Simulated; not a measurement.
# ZnSiP2: the cost of one run

Program: an electronic-structure code. Level of theory: plane waves, PAW. These are calculated values, not measurements.

1 further run of the same task is left out (it didn't finish).

### 1 The system as given

The structure is tetragonal, space group P-4m2 (No. 115). The conventional cell has a = 3.722 Å, b = 3.722 Å, c = 5.448 Å, α = 90.00°, β = 90.00°, γ = 90.00°. Zn (site symmetry -4m2) is surrounded by 4 P at 2.33 Å. P (site symmetry 2mm) has 2 Si at 2.28 Å and 2 Zn at 2.33 Å as nearest neighbours. Around Si (site symmetry -4m2) lie 4 P at 2.28 Å.

Coordinates:

```cif
data_structure
_symmetry_space_group_name_H-M 'P-4m2'
_symmetry_Int_Tables_number 115
_cell_length_a 3.7218
_cell_length_b 3.7218
_cell_length_c 5.4480
_cell_angle_alpha 90.000
_cell_angle_beta 90.000
_cell_angle_gamma 90.000
_cell_volume 75.47
loop_
_atom_site_label
_atom_site_type_symbol
_atom_site_symmetry_multiplicity
_atom_site_Wyckoff_symbol
_atom_site_fract_x
_atom_site_fract_y
_atom_site_fract_z
_atom_site_occupancy
Zn1 Zn 1 a 0.00000 0.00000 0.00000 1
P1 P 2 g 0.00000 0.50000 0.25772 1
Si1 Si 1 c 0.50000 0.50000 0.50000 1
```

Cell and atoms come from an earlier r2SCAN relaxation.

### 2 PBE, anion s p, 4×4×4

input.yaml

```yaml
crystal:
  lattice:
    - [3.7218378385, 0.0, 0.0]
    - [0.0, 3.7218378385, 0.0]
    - [0.0, 0.0, 5.4479816528]
  atoms:
    - { symbol: Zn, position: [0.0, 0.0, 0.0] }
    - { symbol: P, position: [0.0, 0.5, 0.2577230768] }
    - { symbol: Si, position: [0.5, 0.5, 0.5] }
    - { symbol: P, position: [0.5, 0.0, 0.7422769232] }
kpoints:
  mp_grid: { grid: [6, 6, 4] }
  band_path:
    path:
      - [[0.0, 0.0, 0.0], [0.0, 0.5, 0.0], [0.5, 0.5, 1.100757121858e-33], [0.0, 0.0, 0.0], [-6.586527574133e-51, 0.0, 0.5], [-6.586527574133e-51, 0.5, 0.5], [0.5, 0.5, 0.5], [-6.586527574133e-51, 0.0, 0.5]]
      - [[0.0, 0.5, 0.0], [-6.586527574133e-51, 0.5, 0.5]]
      - [[0.5, 0.5, 1.100757121858e-33], [0.5, 0.5, 0.5]]
    npoints: 10
hamiltonian:
  xc: pbe
scf:
  occupations: { method: fixed }
  n_extra_bands: 6
output:
  forces: false
  stress: false
  eigenvalues: true
  wannier:
    kmesh: [4, 4, 4]
    projections: [{ species: P, l: s, shell: 3 }, { species: P, l: p, shell: 3 }]
    minimise: true
    write_hr: true
    conv_tol: 1.0e-08
    max_iter: 3000
  write_density: true
  write_potential: true
  elf: true
  volumetric_format: npy
```

Launch:

```bash
$ dft run input.yaml --threads 4 --pin off --max-ram 3686MiB --backend cpu --events-out ev --progress --plain --runs-dir out
```

**Question.** How long does this run take on 4 threads of Arm Neoverse V2, shared host, and how much memory does it need?

About 3.4 s, with a peak of 0.38 GiB.
